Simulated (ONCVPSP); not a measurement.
# Gadolinium: generating and testing an ONCV potential

Aim: build the potential from the settings below, then test how well it stands in for the atom: other configurations, scattering, ghost states and the plane-wave cutoff that it needs.

Program: ONCVPSP 4.0.1. Reference atom: LDA (Perdew-Wang 92), scalar-relativistic, spherical and spin-unpolarised. All values are calculated.

### 1 Settings

The settings as typed:

```json
{
 "element": "gadolinium (Gd, Z = 64)",
 "type": "optimised norm-conserving Vanderbilt (ONCV)",
 "frozen core": "[Kr]",
 "valence charge": "28",
 "reference configuration": "4d10 4f7 5s2 5p6 5d1 6s1 (charge +1)",
 "partial waves": "5s+6s: rc 2.05 bohr, ncon 4, nbas 7, qcut 6.4 1/bohr, 2 projectors; 5p: rc 2.25 bohr, ncon 4, nbas 8, qcut 7.7 1/bohr, 2 projectors, debl 3.2 Ha; 4d+5d: rc 1.00 bohr, ncon 4, nbas 9, qcut 14.9 1/bohr, 2 projectors; 4f: rc 1.15 bohr, ncon 4, nbas 9, qcut 13.4 1/bohr, 2 projectors, debl 3.2 Ha",
 "local potential": "polynomial inside 0.80 bohr (lpopt 5, dvloc0 3 Ha)",
 "core correction": "Teter function fitted to the true core (icmod 2), fcfact 0.25"
}
```

The nodes and maxima of the atom's own shells, from an earlier all-electron run, set the scale for the radii.

All-electron outer shells of the reference configuration (LDA (PZ), scalar-relativistic, ld1.x):

| shell | level (eV) | outermost node (bohr) | outermost maximum (bohr) |
| --- | --- | --- | --- |
| 4p | -282.23 | 0.29 | 0.54 |
| 4d | -154.00 | 0.27 | 0.56 |
| 5s | -56.29 | 0.65 | 1.20 |
| 5p | -33.77 | 0.70 | 1.35 |
| 4f | -15.32 | – | 0.56 |
| 6s | -9.55 | 1.59 | 3.17 |
| 5d | -8.65 | 0.79 | 1.95 |
| 6p | -5.89 | 1.90 | 4.02 |

### 2 Generation

Contents of Gd.dat:

```
# ATOM AND REFERENCE CONFIGURATION
# atsym  z   nc   nv     iexc    psfile
  Gd 64.00    8    6  -001012      upf
#
#   n    l    f
    1    0    2.00
    2    0    2.00
    2    1    6.00
    3    0    2.00
    3    1    6.00
    3    2   10.00
    4    0    2.00
    4    1    6.00
    4    2   10.00
    4    3    7.00
    5    0    2.00
    5    1    6.00
    5    2    1.00
    6    0    1.00
#
# PSEUDOPOTENTIAL AND OPTIMIZATION
# lmax
    3
#
#   l,   rc,      ep,       ncon, nbas, qcut
    0    2.05    0.00    4    7    6.40
    1    2.25    0.00    4    8    7.70
    2    1.00    0.00    4    9   14.90
    3    1.15    0.00    4    9   13.40
#
# LOCAL POTENTIAL
# lloc, lpopt,  rc(5),   dvloc0
    4    5    0.80    3.00
#
# VANDERBILT-KLEINMAN-BYLANDER PROJECTORs
# l, nproj, debl
    0    2    0.90
    1    2    3.20
    2    2    2.90
    3    2    3.20
#
# MODEL CORE CHARGE
# icmod, fcfact, rcfact
    2    0.25    0.65
#
# LOG DERIVATIVE ANALYSIS
# epsh1, epsh2, depsh
   -7.00    5.00    0.04
#
# OUTPUT GRID
# rlmax, drl
    6.00    0.01
#
# TEST CONFIGURATIONS
# ncnf
    4
# nvcnf
#   n    l    f
    6
    4    2   10.00
    4    3    7.00
    5    0    2.00
    5    1    6.00
    5    2    1.00
    6    0    2.00
#
    6
    4    2   10.00
    4    3    7.00
    5    0    2.00
    5    1    6.00
    5    2    1.00
    6    0    0.00
#
    6
    4    2   10.00
    4    3    7.00
    5    0    2.00
    5    1    6.00
    5    2    0.00
    6    0    0.00
#
    6
    4    2   10.00
    4    3    7.00
    5    0    1.00
    5    1    6.00
    5    2    1.00
    6    0    2.00
#
```

Launch:

```bash
$ oncvpsp.x < Gd.dat > Gd.out
```

Output in Gd.out (without the consistency checks and plot data):

```text
ONCVPSP  (Optimized Norm-Conservinng Vanderbilt PSeudopotential)
scalar-relativistic version 4.0.1

#   n    l    f        energy (Ha)
    1    0    2.00    -1.8398201E+03
    2    0    2.00    -3.0401721E+02
    2    1    6.00    -2.7068340E+02
    3    0    2.00    -6.7562587E+01
    3    1    6.00    -5.7236504E+01
    3    2   10.00    -4.3575724E+01
    4    0    2.00    -1.3777768E+01
    4    1    6.00    -1.0371802E+01
    4    2   10.00    -5.6595485E+00
    4    3    7.00    -5.6322899E-01
    5    0    2.00    -2.0689895E+00
    5    1    6.00    -1.2411882E+00
    5    2    1.00    -3.1765592E-01
    6    0    1.00    -3.5074742E-01

Reference configufation results
  iterations    31
  all-electron total energy (Ha)   -1.12633143D+04

Begin loop to  construct optimized pseudo wave functions
and semi-local pseudopoentials for all angular momenta

Calculating optimized projector #   1

 for l=   0

    Fraction of norm inside rc  0.933556
    Optimizing pswf for qcut=   6.41 a_B^-1,  ecut=  20.54 Ha
    Residual kinetic energy error=  7.03D-07 Ha

    Energy error per electron        Cutoff
         Ha          eV             Ha
         0.01000     0.27211       10.46
         0.00100     0.02721       13.67
         0.00010     0.00272       16.25
         0.00001     0.00027       18.35

Calculating optimized projector #   2

 for l=   0

    Fraction of norm inside rc  0.067568
    Optimizing pswf for qcut=   6.41 a_B^-1,  ecut=  20.54 Ha
    Residual kinetic energy error=  1.03D-06 Ha

    Energy error per electron        Cutoff
         Ha          eV             Ha
         0.01000     0.27211        8.40
         0.00100     0.02721       12.74
         0.00010     0.00272       15.93
         0.00001     0.00027       18.39

   Wellstate for l =  1  n =  8
     eigenvalue =   1.9588
     asymptotic potential =   2.4588
     half-point radius =  4.6751

Calculating optimized projector #   1

 for l=   1

    Fraction of norm inside rc  0.892897
    Optimizing pswf for qcut=   7.70 a_B^-1,  ecut=  29.63 Ha
    Residual kinetic energy error=  8.84D-09 Ha

    Energy error per electron        Cutoff
         Ha          eV             Ha
         0.01000     0.27211        5.61
         0.00100     0.02721       13.86
         0.00010     0.00272       18.12
         0.00001     0.00027       21.34

Calculating optimized projector #   2

 for l=   1

    Fraction of norm inside rc  0.116432
    Optimizing pswf for qcut=   7.70 a_B^-1,  ecut=  29.63 Ha
    Residual kinetic energy error=  2.53D-08 Ha

    Energy error per electron        Cutoff
         Ha          eV             Ha
         0.01000     0.27211        6.13
         0.00100     0.02721       16.03
         0.00010     0.00272       20.36
         0.00001     0.00027       23.63

Calculating optimized projector #   1

 for l=   2

    Fraction of norm inside rc  0.921779
    Optimizing pswf for qcut=  14.90 a_B^-1,  ecut= 110.97 Ha
    Residual kinetic energy error=  9.77D-06 Ha

    Energy error per electron        Cutoff
         Ha          eV             Ha
         0.01000     0.27211       77.39
         0.00100     0.02721       90.68
         0.00010     0.00272      100.57
         0.00001     0.00027      111.40

Calculating optimized projector #   2

 for l=   2

    Fraction of norm inside rc  0.029720
    Optimizing pswf for qcut=  14.90 a_B^-1,  ecut= 110.97 Ha
    Residual kinetic energy error=  2.75D-06 Ha

    Energy error per electron        Cutoff
         Ha          eV             Ha
         0.01000     0.27211       62.01
         0.00100     0.02721       80.01
         0.00010     0.00272       94.08
         0.00001     0.00027      105.20

   Wellstate for l =  3  n =  6
     eigenvalue =   2.6368
     asymptotic potential =   3.1368
     half-point radius =  2.9154

Calculating optimized projector #   1

 for l=   3

    Fraction of norm inside rc  0.792575
    Optimizing pswf for qcut=  13.41 a_B^-1,  ecut=  89.95 Ha
    Residual kinetic energy error=  2.39D-04 Ha

    Energy error per electron        Cutoff
         Ha          eV             Ha
         0.01000     0.27211       74.49
         0.00100     0.02721       83.77
         0.00010     0.00272      140.58
         0.00001     0.00027      271.56

Calculating optimized projector #   2

 for l=   3

    Fraction of norm inside rc  0.054548
    Optimizing pswf for qcut=  13.41 a_B^-1,  ecut=  89.95 Ha
    Residual kinetic energy error=  3.17D-04 Ha

    Energy error per electron        Cutoff
         Ha          eV             Ha
         0.01000     0.27211       72.34
         0.00100     0.02721       84.31
         0.00010     0.00272      119.82
         0.00001     0.00027      301.98

Construct Vanderbilt / Kleinmman-Bylander projectors

B matrix Hermiticity error, ll=   0
   1   2    1.6550E-04

  Orthonormal projector coefficients  1.7859E+01  1.3974E+00

B matrix Hermiticity error, ll=   1
   1   2    2.6559E-04

  Orthonormal projector coefficients  1.4354E+01  1.1202E+00

B matrix Hermiticity error, ll=   2
   1   2    1.1534E-03

  Orthonormal projector coefficients -3.6462E+00 -1.0302E+00

B matrix Hermiticity error, ll=   3
   1   2   -5.8347E-04

  Orthonormal projector coefficients -1.3540E+01 -5.5273E+00

Model core correction analysis
  based on d2Exc/dn_idn_j

d2excae - all-electron derivatives

   -3.029257D-02   -2.210294D-02   -7.176429D-03   -4.684144D-03
   -1.341124D-03   -7.385703D-04
   -2.210299D-02   -1.972870D-02   -1.218847D-02   -9.356833D-03
   -3.766819D-03   -1.533652D-03
   -7.176380D-03   -1.218829D-02   -2.360389D-02   -2.106019D-02
   -9.637563D-03   -2.387177D-03
   -4.684127D-03   -9.356684D-03   -2.106018D-02   -2.128887D-02
   -1.321587D-02   -4.263466D-03
   -1.341127D-03   -3.766668D-03   -9.637443D-03   -1.321543D-02
   -1.965046D-02   -1.863165D-02
   -7.385735D-04   -1.533380D-03   -2.386984D-03   -4.262339D-03
   -1.861639D-02   -3.230314D-02

d2excps - pseudofunction derivatives with no core correction

   -4.647542D-02   -3.157241D-02   -1.074260D-02   -6.013025D-03
   -2.088142D-03   -1.137265D-03
   -3.157261D-02   -2.793544D-02   -1.547732D-02   -1.129845D-02
   -4.045679D-03   -1.881413D-03
   -1.074263D-02   -1.547721D-02   -2.256171D-02   -2.073071D-02
   -9.490232D-03   -2.327810D-03
   -6.013038D-03   -1.129834D-02   -2.073066D-02   -2.125182D-02
   -1.312586D-02   -4.261230D-03
   -2.088177D-03   -4.045533D-03   -9.490096D-03   -1.312542D-02
   -1.976324D-02   -1.862316D-02
   -1.137279D-03   -1.881149D-03   -2.327610D-03   -4.260102D-03
   -1.860790D-02   -3.229967D-02

rms 2nd derivative error    3.978890E-03

amplitude prefactor, scale prefactor
    1.7002    1.9488

d2excps - pseudofunction derivatives with core correction

   -3.395017D-02   -2.464315D-02   -8.955858D-03   -5.228139D-03
   -1.566269D-03   -9.288832D-04
   -2.464319D-02   -2.294706D-02   -1.402183D-02   -1.053857D-02
   -3.815429D-03   -1.714238D-03
   -8.955834D-03   -1.402169D-02   -2.184790D-02   -2.031234D-02
   -9.412200D-03   -2.253023D-03
   -5.228126D-03   -1.053844D-02   -2.031229D-02   -2.098961D-02
   -1.308892D-02   -4.218396D-03
   -1.566275D-03   -3.815279D-03   -9.412062D-03   -1.308847D-02
   -1.973342D-02   -1.861501D-02
   -9.288882D-04   -1.713968D-03   -2.252821D-03   -4.217268D-03
   -1.859975D-02   -3.229160D-02

rms 2nd derivative error    1.267087E-03

Pseudoatom total energy -381.487904

Diagnostic tests using Vanderbilt-Kleinman-Bylander pseudopotentials
  1 or more projectors used as specified by nproj input data

   l    rcore       rmatch      e in        delta e   norm test  slope test

   0   2.0520022   2.1143054  -2.0689895   0.0000009   1.0001387   1.0001348
   0   2.0520022   2.1143054  -0.3507474   0.0000026   1.0000323   1.0000273

   1   2.2581121   2.3266733  -1.2411882   0.0000109   1.0005342   1.0005474
   1   2.2581121   2.3266733   1.9588119   0.0000329   1.0001376   1.0001376

   2   1.0009678   1.0313594  -5.6595485  -0.0001531   1.0004830   1.0005101
   2   1.0009678   1.0313594  -0.3176559   0.0000535   1.0002379   1.0002458

   3   1.1555046   1.1905882  -0.5632290   0.0000074   1.0002750   1.0002508
   3   1.1555046   1.1905882   2.6367710   0.0001446   1.0005133   1.0005133

 Testing for bound ghosts
   n   l    E NL Schr. Eq   E Basis Diag.   E Cutoff

       0                      -14.662126     45.18  WARNING - GHOST(-)
   1   0       -2.068989       -2.068958     45.18
   2   0       -0.350745       -0.323784     45.18

       1                       -1.399744     59.61  WARNING - GHOST(-)
   2   1       -1.241177       -1.241169     59.61

   3   2       -5.659702       -5.659695    444.26
   4   2       -0.317602       -0.000891    444.26

   4   3       -0.563222       -0.559857    369.77

 Testing for highly-localized positive-energy ghosts
       l    <radius>/rc     E Basis Diag.   E Cutoff

Test configuration 0

   n   l     f        eae           eps        diff
   1   0  2.0000-1839.82009663
   2   0  2.0000 -304.01721131
   2   1  6.0000 -270.68339737
   3   0  2.0000  -67.56258686
   3   1  6.0000  -57.23650401
   3   2 10.0000  -43.57572353
   4   0  2.0000  -13.77776827
   4   1  6.0000  -10.37180183
   4   2 10.0000   -5.65954852   -5.65970163   -1.53D-04
   4   3  7.0000   -0.56322899   -0.56322161    7.39D-06
   5   0  2.0000   -2.06898949   -2.06898860    8.85D-07
   5   1  6.0000   -1.24118815   -1.24117721    1.09D-05
   5   2  1.0000   -0.31765592   -0.31760237    5.35D-05
   6   0  1.0000   -0.35074742   -0.35074486    2.56D-06

    Total energies and differences
      AE_ref= -1.12633143D+04  AE_tst= -1.12633143D+04  dif=  0.00D+00
      PS_ref= -3.81487904D+02  PS_tst= -3.81487904D+02  dif=  7.96D-13
      PSP excitation error= -7.96D-13

Test configuration 1

   n   l     f        eae           eps        diff
   1   0  2.0000-1839.58252182
   2   0  2.0000 -303.78076381
   2   1  6.0000 -270.44687651
   3   0  2.0000  -67.32651584
   3   1  6.0000  -57.00042474
   3   2 10.0000  -43.33965182
   4   0  2.0000  -13.54158112
   4   1  6.0000  -10.13558318
   4   2 10.0000   -5.42331933   -5.42329893    2.04D-05
   4   3  7.0000   -0.32718721   -0.32691543    2.72D-04
   5   0  2.0000   -1.83279026   -1.83270865    8.16D-05
   5   1  6.0000   -1.00566899   -1.00562909    3.99D-05
   5   2  1.0000   -0.09886336   -0.09884211    2.13D-05
   6   0  2.0000   -0.15689338   -0.15688959    3.79D-06

    Total energies and differences
      AE_ref= -1.12633143D+04  AE_tst= -1.12635660D+04  dif= -2.52D-01
      PS_ref= -3.81487904D+02  PS_tst= -3.81739695D+02  dif= -2.52D-01
      PSP excitation error=  6.21D-05

Test configuration 2

   n   l     f        eae           eps        diff
   1   0  2.0000-1840.09721170
   2   0  2.0000 -304.29259313
   2   1  6.0000 -270.95890160
   3   0  2.0000  -67.83707025
   3   1  6.0000  -57.51100440
   3   2 10.0000  -43.85025930
   4   0  2.0000  -14.05243533
   4   1  6.0000  -10.64653880
   4   2 10.0000   -5.93433578   -5.93469768   -3.62D-04
   4   3  7.0000   -0.83755099   -0.83795485   -4.04D-04
   5   0  2.0000   -2.34336610   -2.34349778   -1.32D-04
   5   1  6.0000   -1.51360739   -1.51367321   -6.58D-05
   5   2  1.0000   -0.56611276   -0.56602006    9.27D-05

    Total energies and differences
      AE_ref= -1.12633143D+04  AE_tst= -1.12628597D+04  dif=  4.55D-01
      PS_ref= -3.81487904D+02  PS_tst= -3.81033172D+02  dif=  4.55D-01
      PSP excitation error= -1.19D-04

Test configuration 3

   n   l     f        eae           eps        diff
   1   0  2.0000-1840.51422000
   2   0  2.0000 -304.71159954
   2   1  6.0000 -271.37796884
   3   0  2.0000  -68.25138232
   3   1  6.0000  -57.92537975
   3   2 10.0000  -44.26542589
   4   0  2.0000  -14.46681500
   4   1  6.0000  -11.06125322
   4   2 10.0000   -6.34962866   -6.34830030    1.33D-03
   4   3  7.0000   -1.25075245   -1.25038292    3.70D-04
   5   0  2.0000   -2.75414302   -2.75397681    1.66D-04
   5   1  6.0000   -1.91361833   -1.91388868   -2.70D-04

    Total energies and differences
      AE_ref= -1.12633143D+04  AE_tst= -1.12621231D+04  dif=  1.19D+00
      PS_ref= -3.81487904D+02  PS_tst= -3.80296445D+02  dif=  1.19D+00
      PSP excitation error= -2.22D-04

Test configuration 4

   n   l     f        eae           eps        diff
   1   0  2.0000-1840.07129001
   2   0  2.0000 -304.25585911
   2   1  6.0000 -270.92313696
   3   0  2.0000  -67.79066825
   3   1  6.0000  -57.46478247
   3   2 10.0000  -43.80480878
   4   0  2.0000  -14.00798828
   4   1  6.0000  -10.60264967
   4   2 10.0000   -5.89037182   -5.88980882    5.63D-04
   4   3  7.0000   -0.78280213   -0.78554254   -2.74D-03
   5   0  1.0000   -2.26212536   -2.26474145   -2.62D-03
   5   1  6.0000   -1.41197312   -1.41407635   -2.10D-03
   5   2  1.0000   -0.42123792   -0.42085289    3.85D-04
   6   0  2.0000   -0.40129317   -0.40139815   -1.05D-04

    Total energies and differences
      AE_ref= -1.12633143D+04  AE_tst= -1.12615261D+04  dif=  1.79D+00
      PS_ref= -3.81487904D+02  PS_tst= -3.79697296D+02  dif=  1.79D+00
      PSP excitation error= -2.36D-03
```

It took 8.1 s on 1 thread of Intel Xeon Platinum 8375C at 2.90GHz, shared host.

All-electron and pseudo partial waves u(r) = r·R(r), from the program's wave files:

```csv
r (bohr),4d AE,4d PS
0.113,-0.7382,0.0526
0.225,-0.3767,0.3408
0.338,0.6221,0.8329
0.450,1.2362,1.2606
0.563,1.3945,1.4191
0.675,1.2851,1.3125
0.788,1.0699,1.0797
0.900,0.8424,0.8427
1.013,0.6384,0.6381
1.125,0.4735,0.4733
1.238,0.3445,0.3444
1.350,0.2484,0.2483
1.463,0.1770,0.1770
1.575,0.1257,0.1257
1.688,0.0885,0.0885
1.800,0.0623,0.0623
1.913,0.0436,0.0436
2.025,0.0305,0.0305
2.138,0.0212,0.0212
2.250,0.0148,0.0148
2.363,0.0103,0.0103
2.475,0.0072,0.0072
2.588,0.0050,0.0050
2.700,0.0034,0.0034
2.813,0.0024,0.0024
2.925,0.0017,0.0017
```

Densities times 4π (e/bohr³); a dash where the program caps the true core:

```csv
r (bohr),pseudo valence,true core,model core
0.113,2.888,–,170.5
0.338,71.72,303,113.1
0.563,96.42,61.84,48.07
0.788,38.33,12.24,11.93
1.013,13.44,1.656,1.359
1.238,6.931,0.1965,0.02492
1.463,4.015,0.02229,0.003696
1.688,2.279,0.002491,0.0004019
1.913,1.252,0.0002788,0.0001582
2.138,0.6881,3.136e-05,2.503e-05
2.363,0.3914,3.605e-06,1.607e-05
2.588,0.2351,4.206e-07,2.927e-06
2.813,0.1503,2.704e-08,0
```

### 3 Transferability, from the output's test configurations

Energies count from the reference configuration 4d10 4f7 5s2 5p6 5d1 6s1; the error is all-electron less pseudo.

| valence configuration | charge | ΔE all-electron (eV) | error AE − PS (meV) |
| --- | --- | --- | --- |
| 4d10 4f7 5s2 5p6 5d1 6s2 | 0 | -6.850 | +1.7 |
| 4d10 4f7 5s2 5p6 5d1 6s0 | +2 | 12.371 | -3.2 |
| 4d10 4f7 5s2 5p6 5d0 6s0 | +3 | 32.415 | -6.0 |
| 4d10 4f7 5s1 5p6 5d1 6s2 | +1 | 48.661 | -64 |

### 4 Scattering by logarithmic derivatives

Taken from the files of the generation run. The phase is arctan(r·R′/R) of the radial function R, unwrapped, with energies in Ha. A pole is an energy at which the radial function vanishes at the test radius. The pseudo phase is shifted by a multiple of π to meet the all-electron one at the reference energy. Levels narrower than the energy grid can be missing from the poles. The last column is the largest difference on the grid between −0.5 and +0.5 Ha.

| channel | radius (bohr) | reference (Ha) | poles AE | poles PS | window around the reference with phases within 0.05 rad (Ha) | largest difference near zero (rad) |
| --- | --- | --- | --- | --- | --- | --- |
| s | 2.08 | -0.35 | -1.72, 4.48 | -1.72, 4.33 | the whole range | 0.001 |
| p | 2.29 | -1.24 | -0.88, 4.07 | -1.40, -0.88, 4.07 | above -1.4 | 0.001 |
| d | 1.01 | -0.32 | -4.28 | -4.28 | the whole range | 0.000 |
| f | 1.17 | -0.56 | 0.53 | 0.53 | the whole range | 0.000 |

Phases (rad) along the scan:

```csv
E (Ha),s AE,s PS,p AE,p PS
-6.96,1.401,1.401,1.426,4.568
-6.32,1.387,1.387,1.416,4.558
-5.68,1.370,1.370,1.404,4.546
-5.04,1.346,1.346,1.389,4.530
-4.40,1.311,1.311,1.368,4.510
-3.76,1.251,1.251,1.339,4.480
-3.12,1.105,1.105,1.290,4.432
-2.48,0.022,0.022,1.190,4.331
-1.84,-1.512,-1.512,0.762,3.901
-1.20,-1.727,-1.727,-1.339,-1.339
-0.56,-1.883,-1.883,-1.688,-1.688
0.08,-2.164,-2.164,-1.896,-1.895
0.72,-3.084,-3.086,-2.420,-2.420
1.36,-4.131,-4.134,-3.947,-3.947
2.00,-4.437,-4.440,-4.430,-4.430
2.64,-4.561,-4.564,-4.576,-4.576
3.28,-4.630,-4.635,-4.651,-4.651
3.92,-4.678,-4.685,-4.702,-4.702
4.56,-4.717,-4.728,-4.746,-4.747
```

### 5 Convergence and ghost test

Read off the output, the cutoffs (Ha) at which the residual kinetic energy of the hardest occupied pseudo-wave falls to 1 and 0.1 mHa per electron: 91 Ha and 141 Ha.

The program's own ghost test: GHOST(-) flagged for s at -399.0 eV, p at -38.1 eV; no localised positive-energy state flagged.

Cutoff (Ha) at which the first wave of each channel reaches a given error (Ha per electron):

```csv
error,s,p,d,f
1.0e-02,10.5,5.6,77.4,74.5
3.2e-03,12.2,10.9,84.5,79.5
1.0e-03,13.7,13.9,90.7,83.8
3.2e-04,15.2,16.1,96.1,88.9
1.0e-04,16.2,18.1,100.6,140.6
3.2e-05,17.3,19.7,105.7,246.5
1.0e-05,18.4,21.3,111.4,271.6
```

### 6 What came out

```
                                                quantity                                  value
  cutoffs for 1 and 0.1 mHa per electron, occupied waves                       91 Ha and 141 Ha
                                            bound ghosts        s at -398.98 eV, p at -38.09 eV
                                          GHOST(+) flags                     none at low energy
                            largest test error (AE − PS)  -64 meV, for 4d10 4f7 5s1 5p6 5d1 6s2
largest phase difference near zero energy, channels read                              0.001 rad
 rms error of d²Exc/dn², without and with the model core                      3.98 and 1.27 mHa
```

What this shows: It has a bound ghost (s, p), a state that the atom doesn't have, and that rules the file out. By total energies transferability is fair: the largest error is 64 meV on 48.7 eV, for 4d10 4f7 5s1 5p6 5d1 6s2. That test lies far up in energy; among those under 40 eV, nearer to bonding, the largest error is 6.0 meV. The potential is very hard: the looser tolerance needs 91 Ha. Near zero energy the phases of the channels with partial waves agree within 0.001 rad. The pseudo curves have a pole with no partner nearby in the atom's: p at -1.40 Ha. All of this concerns the isolated atom, not yet a solid.
